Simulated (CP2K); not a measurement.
# C3H9NSi (SMILES C=C(N)[SiH2]C): AM1

Aim: the energy change on altering one bond length of C3H9NSi at AM1, from 2 runs. 

The calculation is run with CP2K 2026.2.

1 further run of the same task is left out (it didn't finish).

### Step 1. The system as given

C3H9NSi has 14 atoms, charge 0, and is taken as a singlet. SMILES: `C=C(N)[SiH2]C`. Geometry: a rough force-field guess. This is one conformer, not always the lowest.

Bond lengths: C1–C2 1.342 Å, C2–N3 1.361 Å, C2–Si4 1.833 Å, Si4–C5 1.862 Å, C1–H6 1.110 Å, C1–H7 1.090 Å, N3–H8 1.078 Å, N3–H9 1.047 Å, Si4–H10 1.511 Å, Si4–H11 1.541 Å, C5–H12 1.125 Å, C5–H13 1.065 Å, C5–H14 1.115 Å. Some angles: C1–C2–N3 121.5°, C1–C2–Si4 121.8°, N3–C2–Si4 116.7°, C2–Si4–C5 113.7°, C2–C1–H6 120.7°, C2–C1–H7 122.8°, C2–N3–H8 114.7°, C2–N3–H9 118.3°, C2–Si4–H10 110.9°, C2–Si4–H11 110.1°.

### Step 2. Energy and gradient at AM1

mol.inp

```
&GLOBAL
   PROJECT_NAME mol
   RUN_TYPE ENERGY_FORCE
   PRINT_LEVEL MEDIUM
&END GLOBAL

&FORCE_EVAL
   METHOD Quickstep
   &DFT
      CHARGE 0
      MULTIPLICITY 1
      &QS
         METHOD AM1
         EPS_DEFAULT 1.0E-10
         &SE
            &COULOMB
               CUTOFF [angstrom] 50
               RC_RANGE [angstrom] 0
            &END COULOMB
            &EXCHANGE
               CUTOFF [angstrom] 50
               RC_RANGE [angstrom] 0
            &END EXCHANGE
         &END SE
      &END QS
      &POISSON
         PERIODIC NONE
         POISSON_SOLVER ANALYTIC
      &END POISSON
      &SCF
         SCF_GUESS ATOMIC
         EPS_SCF 1.0E-07
         MAX_SCF 80
         &DIAGONALIZATION
            ALGORITHM STANDARD
         &END DIAGONALIZATION
         &MIXING
            METHOD DIRECT_P_MIXING
            ALPHA 0.4
         &END MIXING
      &END SCF
      &PRINT
         &MOMENTS
            PERIODIC F
            REFERENCE COM
            MAX_MOMENT 1
         &END MOMENTS
         &MO ON
            ENERGIES T
            OCCUPATION_NUMBERS T
            NDIGITS 6
            &EACH
               QS_SCF 0
            &END EACH
            ADD_LAST NUMERIC
         &END MO
         &HIRSHFELD OFF
         &END HIRSHFELD
      &END PRINT
   &END DFT
   &SUBSYS
      &CELL
         ABC [angstrom] 20 20.3 20.1
         PERIODIC NONE
      &END CELL
      &COORD
         C      1.086600     1.008700    -1.280400
         C      0.569900     0.771300    -0.064900
         N      1.238500     1.111000     1.070400
         Si    -1.022400    -0.110000     0.150900
         C     -0.868800    -1.963800     0.071000
         H      0.494500     0.807200    -2.197100
         H      2.019100     1.553800    -1.429400
         H      2.012700     1.848300     0.934500
         H      0.680800     1.329000     1.929200
         H     -2.026400     0.326900    -0.890400
         H     -1.670100     0.285800     1.491700
         H     -0.170900    -2.291800     0.890700
         H     -0.505400    -2.243500    -0.890200
         H     -1.851100    -2.462000     0.242700
      &END COORD
      &TOPOLOGY
         &CENTER_COORDINATES
         &END CENTER_COORDINATES
      &END TOPOLOGY
   &END SUBSYS
   &PRINT
      &FORCES ON
      &END FORCES
   &END PRINT
&END FORCE_EVAL
```

Run with:

```
OMP_NUM_THREADS=1 cp2k.psmp -i mol.inp -o mol.out
```

The program printed:

```text
CP2K| version string:                                       CP2K version 2026.2
[...]
 GLOBAL| Method name                                                        CP2K
[...]
 GLOBAL| Run type                                                   ENERGY_FORCE
[...]
                             - Atoms:                                         14
[...]
                             - Spherical basis functions:                     29
[...]
 Number of electrons:                                                         30
[...]
     1 P_Mix/Diag. 0.40E+00    0.0     0.75905191       -20.9119768688 -2.09E+01
[...]
    21 DIIS/Diag.  0.61E-07    0.0     0.00000007       -29.3498040922 -6.39E-14
  *** SCF run converged in    21 steps ***
  Core-core repulsion energy [eV]:                           2154.09155211841471
  Core Hamiltonian energy [eV]:                             -1226.40249676847839
  Two-electron integral energy [eV]:                        -3452.67568123395858
  Electronic energy [eV]:                                   -2952.74033738545768
  Total energy [eV]:                                         -798.64878526704297
  Atomic reference energy [eV]:                               798.59076925659019
  Heat of formation [kcal/mol]:                                -1.33788109006188
[...]
 SE_DIPOLE| Moment [Debye]          0.41660913      -0.92846500      -0.65460750
 SE_DIPOLE| Derivative [a.u.]       0.00000000       0.00000000       0.00000000
 ENERGY| Total FORCE_EVAL ( QS ) energy [hartree]            -29.349804092180378
 FORCES| Atomic forces [hartree/bohr]
 FORCES|   Atom     x               y               z               |f|
 FORCES|      1 -1.59749870E-02  6.25820698E-03 -1.93531793E-02   2.58633122E-02
 FORCES|      2 -2.60097881E-02 -5.84288049E-03 -1.22756084E-02   2.93485756E-02
 FORCES|      3  4.19304916E-02  4.65481441E-02  5.98255219E-02   8.66255673E-02
 FORCES|      4 -1.77853308E-02  2.61048487E-03  6.21384952E-03   1.90195833E-02
 FORCES|      5 -1.00211345E-02  2.43740534E-02  3.55322560E-02   4.42386576E-02
 FORCES|      6  8.65010029E-03 -4.61666380E-03  6.08611968E-03   1.15403064E-02
 FORCES|      7  5.57968747E-03 -4.07740242E-04 -3.54515703E-03   6.62323959E-03
 FORCES|      8 -3.77151091E-02 -3.60079915E-02  7.35245638E-03   5.26598853E-02
 FORCES|      9  1.59203437E-02 -7.75436233E-03 -3.45470586E-02   3.88212150E-02
 FORCES|     10  1.20459961E-02 -3.57915197E-03  9.58252871E-03   1.58032024E-02
 FORCES|     11  1.19119509E-02 -5.79232876E-03 -1.97667985E-02   2.37943684E-02
 FORCES|     12 -2.93551981E-03 -2.34460095E-03 -7.79019176E-03   8.64878708E-03
 FORCES|     13  1.36727743E-02 -1.32933198E-02 -2.74294601E-02   3.34070709E-02
[...]
```

Wall time 1.3 s (1 thread of Intel Xeon Platinum 8259CL at 2.50GHz (Skylake/Cascade Lake), shared host); peak memory 0.19 GiB.

### Step 3. The distorted shape, same level

calc.inp

```
&GLOBAL
  PROJECT_NAME calc
  RUN_TYPE ENERGY_FORCE
  PRINT_LEVEL MEDIUM
&END GLOBAL

&FORCE_EVAL
  METHOD QUICKSTEP
  &DFT
    CHARGE 0
    MULTIPLICITY 1
    # Quickstep
    &QS
      METHOD AM1
      EPS_DEFAULT 1.0E-10
      &SE
        &COULOMB
          CUTOFF [angstrom] 50
          RC_RANGE [angstrom] 0
        &END COULOMB
        &EXCHANGE
          CUTOFF [angstrom] 50
          RC_RANGE [angstrom] 0
        &END EXCHANGE
      &END SE
    &END QS
    # cluster boundary conditions
    &POISSON
      PERIODIC NONE
      POISSON_SOLVER ANALYTIC
    &END POISSON
    &SCF
      SCF_GUESS ATOMIC
      EPS_SCF 1.0E-07
      MAX_SCF 80
      &DIAGONALIZATION
        ALGORITHM STANDARD
      &END DIAGONALIZATION
      &MIXING
        METHOD DIRECT_P_MIXING
        ALPHA 0.4
      &END MIXING
    &END SCF
    # extra output
    &PRINT
      &MOMENTS
        PERIODIC F
        REFERENCE COM
        MAX_MOMENT 1
      &END MOMENTS
      &MO ON
        ENERGIES T
        OCCUPATION_NUMBERS T
        NDIGITS 6
        &EACH
          QS_SCF 0
        &END EACH
        ADD_LAST NUMERIC
      &END MO
      &HIRSHFELD OFF
      &END HIRSHFELD
    &END PRINT
  &END DFT
  # structure
  &SUBSYS
    # vacuum box
    &CELL
      ABC [angstrom] 20 20.3 20.6
      PERIODIC NONE
    &END CELL
    &COORD
      C      1.421215     0.877902    -1.795672
      C      0.904515     0.640502    -0.580172
      N      1.573115     0.980202     0.555128
      Si    -0.687785    -0.240798    -0.364372
      C     -0.534185    -2.094598    -0.444272
      H      0.829115     0.676402    -2.712372
      H      2.353715     1.423002    -1.944672
      H      2.347315     1.717502     0.419228
      H      0.680800     1.329000     1.929200
      H     -1.691785     0.196102    -1.405672
      H     -1.335485     0.155002     0.976428
      H      0.163715    -2.422598     0.375428
      H     -0.170785    -2.374298    -1.405472
      H     -1.516485    -2.592798    -0.272572
    &END COORD
    &TOPOLOGY
      &CENTER_COORDINATES
      &END CENTER_COORDINATES
    &END TOPOLOGY
  &END SUBSYS
  # extra output
  &PRINT
    &FORCES ON
    &END FORCES
  &END PRINT
&END FORCE_EVAL
```

Run with:

```
OMP_NUM_THREADS=1 cp2k.psmp -i calc.inp -o calc.out
```

The program printed:

```text
CP2K| version string:                                       CP2K version 2026.2
[...]
 GLOBAL| Method name                                                        CP2K
[...]
 GLOBAL| Run type                                                   ENERGY_FORCE
[...]
                             - Atoms:                                         14
[...]
                             - Spherical basis functions:                     29
[...]
 Number of electrons:                                                         30
[...]
     1 P_Mix/Diag. 0.40E+00    0.0     0.75888766       -21.0791369380 -2.11E+01
[...]
    23 DIIS/Diag.  0.31E-07    0.0     0.00000005       -29.2215424480 -2.84E-14
  *** SCF run converged in    23 steps ***
  Core-core repulsion energy [eV]:                           2126.94949525747325
  Core Hamiltonian energy [eV]:                             -1219.75764145542985
  Two-electron integral energy [eV]:                        -3404.70092446971785
  Electronic energy [eV]:                                   -2922.10810369028832
  Total energy [eV]:                                         -795.15860843281553
  Atomic reference energy [eV]:                               798.59076925659019
  Heat of formation [kcal/mol]:                                79.14751511426817
[...]
 SE_DIPOLE| Moment [Debye]          0.64910332      -1.02996098      -0.91140483
 SE_DIPOLE| Derivative [a.u.]       0.00000000       0.00000000       0.00000000
 ENERGY| Total FORCE_EVAL ( QS ) energy [hartree]            -29.221542447986508
 FORCES| Atomic forces [hartree/bohr]
 FORCES|   Atom     x               y               z               |f|
 FORCES|      1 -1.57407817E-02  8.21730129E-03 -2.29714546E-02   2.90341863E-02
 FORCES|      2 -2.49795010E-02  5.06744247E-03  7.66758590E-03   2.66166549E-02
 FORCES|      3  8.88310879E-03  3.76960499E-02  1.02080002E-01   1.09179800E-01
 FORCES|      4 -1.51794194E-02  3.57676522E-03  7.33061466E-03   1.72321193E-02
 FORCES|      5 -1.02891927E-02  2.44597151E-02  3.55380221E-02   4.43519579E-02
 FORCES|      6  9.26510124E-03 -5.95795027E-03  5.56953919E-03   1.23433804E-02
 FORCES|      7  5.49522346E-03 -2.93339479E-05 -3.62041920E-03   6.58071246E-03
 FORCES|      8 -4.61188002E-02 -3.09920894E-02  1.12140387E-02   5.66851656E-02
 FORCES|      9  5.29198529E-02 -1.71905914E-02 -9.80432817E-02   1.12732038E-01
 FORCES|     10  1.20247505E-02 -3.61581597E-03  9.68223587E-03   1.58560537E-02
 FORCES|     11  1.21925335E-02 -5.42358046E-03 -1.93383775E-02   2.34956580E-02
 FORCES|     12 -2.90263453E-03 -2.29693606E-03 -7.78841461E-03   8.62325951E-03
 FORCES|     13  1.36746664E-02 -1.32950552E-02 -2.74193117E-02   3.34002043E-02
[...]
```

It took 1.1 s on 1 thread of Intel Xeon Platinum 8259CL at 2.50GHz (Skylake/Cascade Lake), shared host; peak memory 0.19 GiB.

### Step 4. Results

At AM1:

```
                                                         quantity          value
                                        first shape: total energy   -29.34980 Eh
                                       first shape: dipole moment         1.21 D
                                         first shape: HOMO energy       -8.63 eV
           first shape: heat of formation at this unrelaxed shape  -1.3 kcal/mol
                            first shape: largest force on an atom     4.454 eV/Å
                                    distorted shape: total energy   -29.22154 Eh
                                   distorted shape: dipole moment         1.52 D
                                     distorted shape: HOMO energy       -8.32 eV
       distorted shape: heat of formation at this unrelaxed shape  79.1 kcal/mol
                        distorted shape: largest force on an atom     5.797 eV/Å
energy change with the N3–H9 bond stretched from 1.047 to 1.675 Å       3.490 eV
```

One bond (distorted shape) is far stretched, which a spin-restricted single reference describes badly. With the N3–H9 bond stretched from 1.047 to 1.675 Å the energy rises by 3.49 eV (80 kcal/mol). The first shape isn't relaxed at this level, so the change isn't measured from a minimum. A restricted reference can't describe the breaking bond well at this length. The largest force (first shape) is 4.45 eV/Å: the shape isn't a stationary point for this species at this level.
